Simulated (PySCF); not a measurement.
# FeO4 (-4): ligand-field states, spin distribution, part 2 of 3

PySCF 2.14.0. Atoms count from 0. The steps go on from the part before.

## Step 6: Spin distribution: unrestricted DFT, spin states

Job settings and geometry (Å):

```
{"job": {"kind": "spin", "xc": "B3LYP"}, "charge": -4, "metal": "Fe", "open_shell": "d4"}
Fe     0.000000     0.000000     0.000000
O      0.858252     1.126913     1.126913
O      0.858252    -1.126913    -1.126913
O     -0.858252    -1.126913     1.126913
O     -0.858252     1.126913    -1.126913
```

Level: unrestricted DFT energies of the spin multiplicities at one geometry, beside CASSCF and NEVPT2 of the metal shell.

What it wrote:

```text
multiplicity 5
final grid: 58088 points
cycle   1  E = -1573.4025884158  dE =  3.998e-01  |g| = 1.429e+00  |ddm| = 8.093e-01
cycle   2  E = -1562.8225936946  dE =  1.058e+01  |g| = 4.326e+00  |ddm| = 7.992e+00
cycle   3  E = -1572.1534087587  dE = -9.331e+00  |g| = 2.707e+00  |ddm| = 8.069e+00
cycle   4  E = -1573.6527493821  dE = -1.499e+00  |g| = 9.797e-01  |ddm| = 5.775e-01
cycle   5  E = -1573.8574152829  dE = -2.047e-01  |g| = 3.426e-01  |ddm| = 2.912e-01
cycle   6  E = -1573.8895240340  dE = -3.211e-02  |g| = 9.081e-02  |ddm| = 2.127e-01
cycle   7  E = -1573.8927305884  dE = -3.207e-03  |g| = 2.394e-02  |ddm| = 7.402e-02
cycle   8  E = -1573.8929414372  dE = -2.108e-04  |g| = 7.439e-03  |ddm| = 1.790e-02
cycle   9  E = -1573.8929682272  dE = -2.679e-05  |g| = 4.633e-03  |ddm| = 7.712e-03
cycle  10  E = -1573.8929858912  dE = -1.766e-05  |g| = 2.265e-03  |ddm| = 7.174e-03
cycle  11  E = -1573.8929896830  dE = -3.792e-06  |g| = 6.491e-04  |ddm| = 4.040e-03
cycle  12  E = -1573.8929899935  dE = -3.105e-07  |g| = 2.537e-04  |ddm| = 1.109e-03
converged SCF energy = -1573.8929899935
multiplicity 3
final grid: 58088 points
cycle   1  E = -1573.5205267222  dE =  2.310e-01  |g| = 1.163e+00  |ddm| = 7.783e-01
cycle   2  E = -1563.4733694382  dE =  1.005e+01  |g| = 4.160e+00  |ddm| = 8.701e+00
cycle   3  E = -1572.5354448801  dE = -9.062e+00  |g| = 2.361e+00  |ddm| = 8.760e+00
cycle   4  E = -1571.9656612387  dE =  5.698e-01  |g| = 2.624e+00  |ddm| = 6.930e-01
cycle   5  E = -1573.8176617200  dE = -1.852e+00  |g| = 3.829e-01  |ddm| = 1.034e+00
cycle   6  E = -1573.8476388474  dE = -2.998e-02  |g| = 1.480e-01  |ddm| = 1.690e-01
cycle   7  E = -1573.8538453483  dE = -6.207e-03  |g| = 4.807e-02  |ddm| = 8.454e-02
cycle   8  E = -1573.8546588180  dE = -8.135e-04  |g| = 1.346e-02  |ddm| = 6.109e-02
cycle   9  E = -1573.8547495062  dE = -9.069e-05  |g| = 3.071e-03  |ddm| = 1.299e-02
cycle  10  E = -1573.8548029911  dE = -5.348e-05  |g| = 2.605e-03  |ddm| = 2.013e-02
cycle  11  E = -1573.8548387688  dE = -3.578e-05  |g| = 1.647e-03  |ddm| = 1.573e-02
cycle  12  E = -1573.8548779154  dE = -3.915e-05  |g| = 1.569e-03  |ddm| = 1.875e-02
cycle  13  E = -1573.8549098634  dE = -3.195e-05  |g| = 1.423e-03  |ddm| = 1.589e-02
cycle  14  E = -1573.8549471578  dE = -3.729e-05  |g| = 1.416e-03  |ddm| = 1.871e-02
cycle  15  E = -1573.8549561947  dE = -9.037e-06  |g| = 1.412e-03  |ddm| = 4.595e-03
cycle  16  E = -1573.8549527103  dE =  3.484e-06  |g| = 1.404e-03  |ddm| = 1.793e-03
cycle  17  E = -1573.8549492739  dE =  3.436e-06  |g| = 1.424e-03  |ddm| = 1.817e-03
cycle  18  E = -1573.8549484697  dE =  8.043e-07  |g| = 1.472e-03  |ddm| = 3.354e-03
cycle  19  E = -1573.8548900857  dE =  5.838e-05  |g| = 1.330e-03  |ddm| = 4.210e-02
cycle  20  E = -1573.8548887290  dE =  1.357e-06  |g| = 1.082e-03  |ddm| = 2.241e-02
cycle  21  E = -1573.8548768423  dE =  1.189e-05  |g| = 1.357e-03  |ddm| = 2.992e-02
cycle  22  E = -1573.8548944091  dE = -1.757e-05  |g| = 8.670e-04  |ddm| = 2.091e-02
cycle  23  E = -1573.8549026978  dE = -8.289e-06  |g| = 7.173e-04  |ddm| = 1.996e-02
cycle  24  E = -1573.8549157219  dE = -1.302e-05  |g| = 8.195e-04  |ddm| = 2.848e-02
cycle  25  E = -1573.8549145071  dE =  1.215e-06  |g| = 6.080e-04  |ddm| = 1.046e-02
cycle  26  E = -1573.8549162846  dE = -1.778e-06  |g| = 7.414e-04  |ddm| = 4.956e-03
cycle  27  E = -1573.8549190964  dE = -2.812e-06  |g| = 6.035e-04  |ddm| = 6.924e-03
cycle  28  E = -1573.8549183916  dE =  7.048e-07  |g| = 3.932e-04  |ddm| = 3.740e-03
converged SCF energy = -1573.8549183916
multiplicity 1
final grid: 58088 points
cycle   1  E = -1573.7894380167  dE = -1.956e-02  |g| = 4.931e-01  |ddm| = 5.928e-01
cycle   2  E = -1570.4265614162  dE =  3.363e+00  |g| = 2.927e+00  |ddm| = 7.208e+00
cycle   3  E = -1573.8061031130  dE = -3.380e+00  |g| = 4.319e-01  |ddm| = 7.220e+00
cycle   4  E = -1573.8255580526  dE = -1.945e-02  |g| = 3.187e-01  |ddm| = 1.054e-01
cycle   5  E = -1573.8419784860  dE = -1.642e-02  |g| = 1.982e-01  |ddm| = 1.539e-01
cycle   6  E = -1573.8523337334  dE = -1.036e-02  |g| = 6.332e-02  |ddm| = 1.200e-01
cycle   7  E = -1573.8534852439  dE = -1.152e-03  |g| = 4.974e-03  |ddm| = 4.536e-02
cycle   8  E = -1573.8534843244  dE =  9.195e-07  |g| = 5.145e-03  |ddm| = 1.095e-02
cycle   9  E = -1573.8534941902  dE = -9.866e-06  |g| = 1.866e-03  |ddm| = 4.092e-03
cycle  10  E = -1573.8534951574  dE = -9.672e-07  |g| = 1.766e-04  |ddm| = 1.323e-03
converged SCF energy = -1573.8534951574
```

Wall time 23 s (1 thread of Arm Neoverse V2, shared host); peak memory 0.48 GiB.

## Step 7: Spin distribution: unrestricted DFT, spin states

Job settings and geometry (Å):

```
{"job": {"kind": "spin", "xc": "PBE0"}, "charge": -4, "metal": "Fe", "open_shell": "d4"}
Fe     0.000000     0.000000     0.000000
O      0.858252     1.126913     1.126913
O      0.858252    -1.126913    -1.126913
O     -0.858252    -1.126913     1.126913
O     -0.858252     1.126913    -1.126913
```

Level: unrestricted DFT energies of the spin multiplicities at one geometry, beside CASSCF and NEVPT2 of the metal shell.

What it wrote:

```text
multiplicity 5
final grid: 58088 points
cycle   1  E = -1572.9679233108  dE =  2.569e-01  |g| = 1.163e+00  |ddm| = 6.994e-01
cycle   2  E = -1563.8057101405  dE =  9.162e+00  |g| = 4.234e+00  |ddm| = 7.180e+00
cycle   3  E = -1572.7792159548  dE = -8.974e+00  |g| = 1.438e+00  |ddm| = 7.210e+00
cycle   4  E = -1572.9853155122  dE = -2.061e-01  |g| = 1.096e+00  |ddm| = 2.766e-01
cycle   5  E = -1573.1368495871  dE = -1.515e-01  |g| = 7.695e-01  |ddm| = 3.636e-01
cycle   6  E = -1573.2972946151  dE = -1.604e-01  |g| = 4.925e-02  |ddm| = 3.443e-01
cycle   7  E = -1573.3002368899  dE = -2.942e-03  |g| = 2.060e-02  |ddm| = 8.645e-02
cycle   8  E = -1573.3007416016  dE = -5.047e-04  |g| = 1.194e-02  |ddm| = 3.852e-02
cycle   9  E = -1573.3008304444  dE = -8.884e-05  |g| = 1.271e-02  |ddm| = 2.178e-02
cycle  10  E = -1573.3009365818  dE = -1.061e-04  |g| = 3.812e-03  |ddm| = 1.669e-02
cycle  11  E = -1573.3009520092  dE = -1.543e-05  |g| = 1.210e-03  |ddm| = 8.304e-03
cycle  12  E = -1573.3009545179  dE = -2.509e-06  |g| = 2.787e-04  |ddm| = 3.027e-03
cycle  13  E = -1573.3009548949  dE = -3.770e-07  |g| = 1.243e-04  |ddm| = 1.451e-03
converged SCF energy = -1573.3009548949
multiplicity 3
final grid: 58088 points
cycle   1  E = -1573.0256665411  dE =  1.415e-01  |g| = 9.523e-01  |ddm| = 6.734e-01
cycle   2  E = -1564.5364871952  dE =  8.489e+00  |g| = 4.116e+00  |ddm| = 8.031e+00
cycle   3  E = -1572.8938348954  dE = -8.357e+00  |g| = 1.188e+00  |ddm| = 8.052e+00
cycle   4  E = -1572.8359542622  dE =  5.788e-02  |g| = 1.264e+00  |ddm| = 9.732e-02
cycle   5  E = -1573.0458815684  dE = -2.099e-01  |g| = 8.966e-01  |ddm| = 2.502e-01
cycle   6  E = -1573.1472119969  dE = -1.013e-01  |g| = 6.016e-01  |ddm| = 3.519e-01
cycle   7  E = -1573.2488278350  dE = -1.016e-01  |g| = 5.605e-02  |ddm| = 2.757e-01
cycle   8  E = -1573.2523924930  dE = -3.565e-03  |g| = 2.234e-02  |ddm| = 1.137e-01
cycle   9  E = -1573.2538533332  dE = -1.461e-03  |g| = 1.248e-02  |ddm| = 6.829e-02
cycle  10  E = -1573.2547433923  dE = -8.901e-04  |g| = 1.176e-02  |ddm| = 7.384e-02
cycle  11  E = -1573.2550351478  dE = -2.918e-04  |g| = 4.511e-03  |ddm| = 3.860e-02
cycle  12  E = -1573.2551736308  dE = -1.385e-04  |g| = 2.841e-03  |ddm| = 3.325e-02
cycle  13  E = -1573.2552267576  dE = -5.313e-05  |g| = 2.112e-03  |ddm| = 1.853e-02
cycle  14  E = -1573.2552608845  dE = -3.413e-05  |g| = 1.908e-03  |ddm| = 1.241e-02
cycle  15  E = -1573.2552845659  dE = -2.368e-05  |g| = 1.940e-03  |ddm| = 8.774e-03
cycle  16  E = -1573.2553098062  dE = -2.524e-05  |g| = 1.893e-03  |ddm| = 9.248e-03
cycle  17  E = -1573.2553286826  dE = -1.888e-05  |g| = 1.902e-03  |ddm| = 6.948e-03
cycle  18  E = -1573.2553622900  dE = -3.361e-05  |g| = 1.889e-03  |ddm| = 1.238e-02
cycle  19  E = -1573.2553977005  dE = -3.541e-05  |g| = 1.905e-03  |ddm| = 1.312e-02
cycle  20  E = -1573.2554765559  dE = -7.886e-05  |g| = 1.914e-03  |ddm| = 2.953e-02
cycle  21  E = -1573.2555369025  dE = -6.035e-05  |g| = 1.814e-03  |ddm| = 2.357e-02
cycle  22  E = -1573.2558042921  dE = -2.674e-04  |g| = 2.523e-03  |ddm| = 1.393e-01
cycle  23  E = -1573.2556182006  dE =  1.861e-04  |g| = 4.645e-03  |ddm| = 1.023e-01
cycle  24  E = -1573.2558172751  dE = -1.991e-04  |g| = 9.609e-04  |ddm| = 1.058e-01
cycle  25  E = -1573.2558290510  dE = -1.178e-05  |g| = 1.013e-03  |ddm| = 1.016e-02
cycle  26  E = -1573.2558164621  dE =  1.259e-05  |g| = 2.360e-03  |ddm| = 1.614e-02
cycle  27  E = -1573.2558467861  dE = -3.032e-05  |g| = 1.167e-03  |ddm| = 3.669e-02
cycle  28  E = -1573.2558333413  dE =  1.344e-05  |g| = 1.545e-03  |ddm| = 2.546e-02
cycle  29  E = -1573.2558041085  dE =  2.923e-05  |g| = 2.615e-03  |ddm| = 2.449e-02
cycle  30  E = -1573.2558086108  dE = -4.502e-06  |g| = 2.367e-03  |ddm| = 3.631e-03
cycle  31  E = -1573.2558059257  dE =  2.685e-06  |g| = 1.821e-03  |ddm| = 3.359e-03
cycle  32  E = -1573.2558477767  dE = -4.185e-05  |g| = 8.921e-04  |ddm| = 3.654e-02
cycle  33  E = -1573.2558539964  dE = -6.220e-06  |g| = 8.432e-04  |ddm| = 4.714e-03
cycle  34  E = -1573.2558578257  dE = -3.829e-06  |g| = 8.465e-04  |ddm| = 3.019e-03
cycle  35  E = -1573.2558424582  dE =  1.537e-05  |g| = 8.695e-04  |ddm| = 1.298e-02
cycle  36  E = -1573.2558363120  dE =  6.146e-06  |g| = 8.707e-04  |ddm| = 4.989e-03
cycle  37  E = -1573.2558258017  dE =  1.051e-05  |g| = 8.596e-04  |ddm| = 8.801e-03
cycle  38  E = -1573.2558154507  dE =  1.035e-05  |g| = 7.999e-04  |ddm| = 9.396e-03
cycle  39  E = -1573.2557893911  dE =  2.606e-05  |g| = 8.461e-04  |ddm| = 2.739e-02
cycle  40  E = -1573.2557668010  dE =  2.259e-05  |g| = 7.106e-04  |ddm| = 2.720e-02
SCF not converged, last energy = -1573.2557668010
restart with level shift 0.25
final grid: 58088 points
cycle   1  E = -1573.2136997798  dE = -4.652e-02  |g| = 3.757e-01  |ddm| = 4.185e-01
cycle   2  E = -1573.0950969840  dE =  1.186e-01  |g| = 8.149e-01  |ddm| = 4.524e-01
cycle   3  E = -1573.2404886146  dE = -1.454e-01  |g| = 1.874e-01  |ddm| = 2.196e-01
cycle   4  E = -1573.2526577189  dE = -1.217e-02  |g| = 2.833e-02  |ddm| = 9.020e-02
cycle   5  E = -1573.2536380613  dE = -9.803e-04  |g| = 1.809e-02  |ddm| = 4.926e-02
cycle   6  E = -1573.2541209723  dE = -4.829e-04  |g| = 1.023e-02  |ddm| = 3.264e-02
cycle   7  E = -1573.2544747991  dE = -3.538e-04  |g| = 8.388e-03  |ddm| = 2.946e-02
cycle   8  E = -1573.2547487063  dE = -2.739e-04  |g| = 7.935e-03  |ddm| = 2.771e-02
cycle   9  E = -1573.2550144839  dE = -2.658e-04  |g| = 4.440e-03  |ddm| = 3.239e-02
cycle  10  E = -1573.2551097458  dE = -9.526e-05  |g| = 3.304e-03  |ddm| = 1.731e-02
...
cycle  34  E = -1573.2557960758  dE = -6.931e-06  |g| = 1.200e-03  |ddm| = 7.010e-03
cycle  35  E = -1573.2558006759  dE = -4.600e-06  |g| = 8.312e-04  |ddm| = 4.259e-03
cycle  36  E = -1573.2558060465  dE = -5.371e-06  |g| = 1.203e-03  |ddm| = 7.587e-03
cycle  37  E = -1573.2558094081  dE = -3.362e-06  |g| = 8.947e-04  |ddm| = 4.877e-03
cycle  38  E = -1573.2558118578  dE = -2.450e-06  |g| = 6.393e-04  |ddm| = 2.698e-03
cycle  39  E = -1573.2558132546  dE = -1.397e-06  |g| = 5.865e-04  |ddm| = 1.407e-03
cycle  40  E = -1573.2558146779  dE = -1.423e-06  |g| = 6.017e-04  |ddm| = 1.669e-03
cycle  41  E = -1573.2558157974  dE = -1.120e-06  |g| = 6.166e-04  |ddm| = 1.402e-03
cycle  42  E = -1573.2558165988  dE = -8.014e-07  |g| = 6.163e-04  |ddm| = 9.704e-04
level shift removed, Fock matrix diagonalised once more
converged SCF energy = -1573.2558165988
multiplicity 1
final grid: 58088 points
cycle   1  E = -1573.2060995525  dE = -2.715e-02  |g| = 3.912e-01  |ddm| = 5.081e-01
cycle   2  E = -1571.8493216048  dE =  1.357e+00  |g| = 2.146e+00  |ddm| = 3.296e+00
cycle   3  E = -1573.2470691697  dE = -1.398e+00  |g| = 3.112e-02  |ddm| = 3.184e+00
cycle   4  E = -1573.2473565553  dE = -2.874e-04  |g| = 9.743e-03  |ddm| = 2.900e-02
cycle   5  E = -1573.2473805028  dE = -2.395e-05  |g| = 4.518e-03  |ddm| = 1.112e-02
cycle   6  E = -1573.2473865369  dE = -6.034e-06  |g| = 2.569e-03  |ddm| = 5.168e-03
cycle   7  E = -1573.2473888308  dE = -2.294e-06  |g| = 1.686e-04  |ddm| = 3.509e-03
cycle   8  E = -1573.2473888530  dE = -2.227e-08  |g| = 2.759e-04  |ddm| = 1.125e-03
converged SCF energy = -1573.2473888530
```

Run time: 47 s. Hardware: 1 thread of Arm Neoverse V2, shared host; peak memory 0.5 GiB.

## Step 8: Ligand-field states: state-averaged CASSCF (basis x2c-TZVPall) in water

Job settings and geometry (Å):

```
{"job": {"kind": "lf", "basis": "x2c-TZVPall", "nevpt": true, "solvent": "water"}, "charge": -4, "metal": "Fe", "open_shell": "d4"}
Fe     0.000000     0.000000     0.000000
O      0.858252     1.126913     1.126913
O      0.858252    -1.126913    -1.126913
O     -0.858252    -1.126913     1.126913
O     -0.858252     1.126913    -1.126913
```

Method: state-averaged CASSCF of the metal d shell, SC-NEVPT2 on the averaged canonical orbitals, state-interaction spin-orbit coupling.

What it wrote:

```text
basis functions 172, electrons 62, active (4e, 5o)
stage 1: DIIS on the effective Fock matrix, level shift 0.30
cycle   1  E = -1556.6302848973  dE = -1.557e+03  max|g| = 4.656e+00
cycle   2  E = -1568.6270460789  dE = -1.200e+01  max|g| = 1.467e+00
cycle   3  E = -1570.9242223920  dE = -2.297e+00  max|g| = 5.553e-01
cycle   4  E = -1568.8192259640  dE =  2.105e+00  max|g| = 1.454e+00
cycle   5  E = -1566.0325927160  dE =  2.787e+00  max|g| = 2.325e+00
cycle   6  E = -1564.0012703347  dE =  2.031e+00  max|g| = 2.957e+00
cycle   7  E = -1564.7173120439  dE = -7.160e-01  max|g| = 2.823e+00
cycle   8  E = -1567.4973141808  dE = -2.780e+00  max|g| = 2.227e+00
cycle   9  E = -1568.9056779254  dE = -1.408e+00  max|g| = 1.696e+00
cycle  10  E = -1569.9241646254  dE = -1.018e+00  max|g| = 1.295e+00
cycle  11  E = -1570.8716162740  dE = -9.475e-01  max|g| = 4.059e-01
cycle  12  E = -1570.9333675213  dE = -6.175e-02  max|g| = 3.726e-01
cycle  13  E = -1571.0220666610  dE = -8.870e-02  max|g| = 1.911e-01
cycle  14  E = -1570.9661693112  dE =  5.590e-02  max|g| = 1.705e-01
cycle  15  E = -1570.8582861432  dE =  1.079e-01  max|g| = 2.372e-01
stage 2: quasi-Newton rotations from the point of smallest gradient
cycle  18  E = -1571.0091985763  dE = -4.303e-02  max|g| = 1.373e-01
cycle  19  E = -1571.0377312110  dE = -2.853e-02  max|g| = 1.554e-01
cycle  20  E = -1571.0555204154  dE = -1.779e-02  max|g| = 2.831e-02
cycle  21  E = -1571.0574864587  dE = -1.966e-03  max|g| = 9.458e-03
cycle  22  E = -1571.0577350333  dE = -2.486e-04  max|g| = 3.350e-03
cycle  23  E = -1571.0577631682  dE = -2.813e-05  max|g| = 2.039e-03
cycle  24  E = -1571.0577687723  dE = -5.604e-06  max|g| = 8.146e-04
cycle  25  E = -1571.0577694039  dE = -6.315e-07  max|g| = 3.127e-04
cycle  26  E = -1571.0577694681  dE = -6.423e-08  max|g| = 1.165e-04
cycle  27  E = -1571.0577694758  dE = -7.649e-09  max|g| = 3.316e-05
cycle  28  E = -1571.0577694768  dE = -1.015e-09  max|g| = 1.327e-05
cycle  29  E = -1571.0577694769  dE = -7.071e-11  max|g| = 4.074e-06
converged average energy = -1571.0577694769

 mult deg   label        CASSCF/cm-1   NEVPT2/cm-1
   5   1   5B2                 0.0           0.0
   1   1   1A1             19810.1        5217.5
   3   2   3E              15833.0        9160.8
   5   2   5E               8126.7       10110.9
   3   2   3E              19447.2       13422.9
   1   2   1E              24006.0       16552.5
   3   1   3A2             21302.3       17321.0
   3   1   3A2             20190.2       18035.4
   3   1   3B2             19461.7       18309.6
   3   1   3A1             21336.6       19520.7
   3   1   3B2             25015.1       22178.2
   5   1   5B1             15879.1       22846.0
   3   1   3A2             26019.0       23727.1
   1   1   1A2             29337.1       24185.2
   5   1   5A1             17961.6       24723.8
   3   1   3B1             27239.4       25945.4
   1   1   1B2             28296.9       26557.6
   3   2   3E              26985.1       27288.3
   1   1   1A1             30368.4       27376.8
   1   2   1E              31855.1       27464.3
   3   2   3E              28845.2       28592.3
   3   1   3B2             32004.6       28829.9
   1   1   1B1             31770.7       28842.0
   3   2   3E              28754.9       30067.2
   3   2   3E              31261.2       31254.1
   1   1   1A2             35875.3       33592.0
   1   1   1B2             37543.2       33825.4
   1   1   1B1             36893.5       35170.0
   1   2   1E              38481.6       35405.9
   3   2   3E              37290.0       36836.3
   1   2   1E              36914.5       36979.7
   3   1   3A2             33960.0       37313.9
   3   1   3B1             34452.5       37804.4
   1   1   1A1             39397.0       38675.4
   3   1   3B2             39346.8       38953.4
   3   2   3E              39459.1       39549.6
   3   1   3B1             37582.0       39830.6
   3   1   3A2             42392.5       40067.4
   1   1   1B2             42262.2       40203.2
   3   1   3A1             37155.9       40887.8
   3   1   3A1             39848.1       41159.6
   1   2   1E              42151.2       42193.3
   1   1   1B2             46132.6       43871.2
   3   1   3B1             45739.0       44105.4
   1   2   1E              46398.0       44747.6
   1   1   1A1             46246.8       44813.1
   3   1   3A1             45714.0       44968.0
   1   1   1A1             44234.7       46298.9
   1   1   1B1             44996.8       46325.6
   3   2   3E              43680.6       47108.9
   1   1   1B1             49077.5       47997.6
   1   1   1A1             50650.6       48891.2
   1   1   1A2             51629.1       48913.4
   3   1   3B1             58149.7       49244.2
   3   2   3E              57264.8       49533.8
   1   1   1B2             56340.9       50557.3
   1   2   1E              54563.7       50628.1
   3   1   3B2             60771.0       53316.9
   1   1   1B1             56349.2       53567.7
   3   1   3A2             58396.8       54278.6

spin-orbit levels / cm-1
      0.00  x1  5B2 1.00
      0.35  x1  5B2 1.00
     18.61  x2  5B2 1.00
     24.72  x1  5B2 1.00
   5128.84  x1  1A1 0.97
   9126.53  x1  3E 0.96 5E 0.04
   9130.27  x2  3E 0.93 5E 0.07
   9149.09  x1  3E 0.96 5E 0.04
   9154.28  x1  3E 0.93 5E 0.07
   9211.61  x1  3E 0.87 5E 0.09
   9951.31  x2  5E 0.99
  10081.08  x1  5E 0.90 3E 0.09
  10106.19  x1  5E 0.93 3E 0.07
  10172.90  x2  5E 0.92 3E 0.07
  10229.05  x1  5E 0.95 3E 0.04
  10238.57  x1  5E 0.95 3E 0.04
  10300.08  x2  5E 1.00
  13455.93  x2  3E 0.98
  13470.86  x1  3E 0.99
  13475.80  x1  3E 0.99
  13475.96  x1  3E 0.99
  13478.83  x1  3E 0.99
  16433.24  x2  1E 0.88 3A2 0.07
  17391.80  x1  3A2 0.99
  17462.17  x2  3A2 0.92 1E 0.07
  18074.36  x1  3A2 1.00
  18086.35  x2  3A2 0.97
  18348.18  x1  3B2 1.00
  18398.77  x2  3B2 0.95 1E 0.04
  19552.68  x2  3A1 1.00
```

Run time: 12 s. Hardware: 1 thread of Arm Neoverse V2, shared host; peak memory 0.5 GiB.

Warnings kept with the result: strongly covalent, metal-shell active space is small for this complex.

From this job:

```
             quantity     value
spin-orbit constant ζ  387 cm⁻¹
```

Powder susceptibility:

```
T (K)  χT (cm³ K/mol)  μ(eff)
    2           2.089    4.09
   20           2.827    4.75
  100           2.955    4.86
  300           2.967    4.87
```

[end of part 2 of 3]
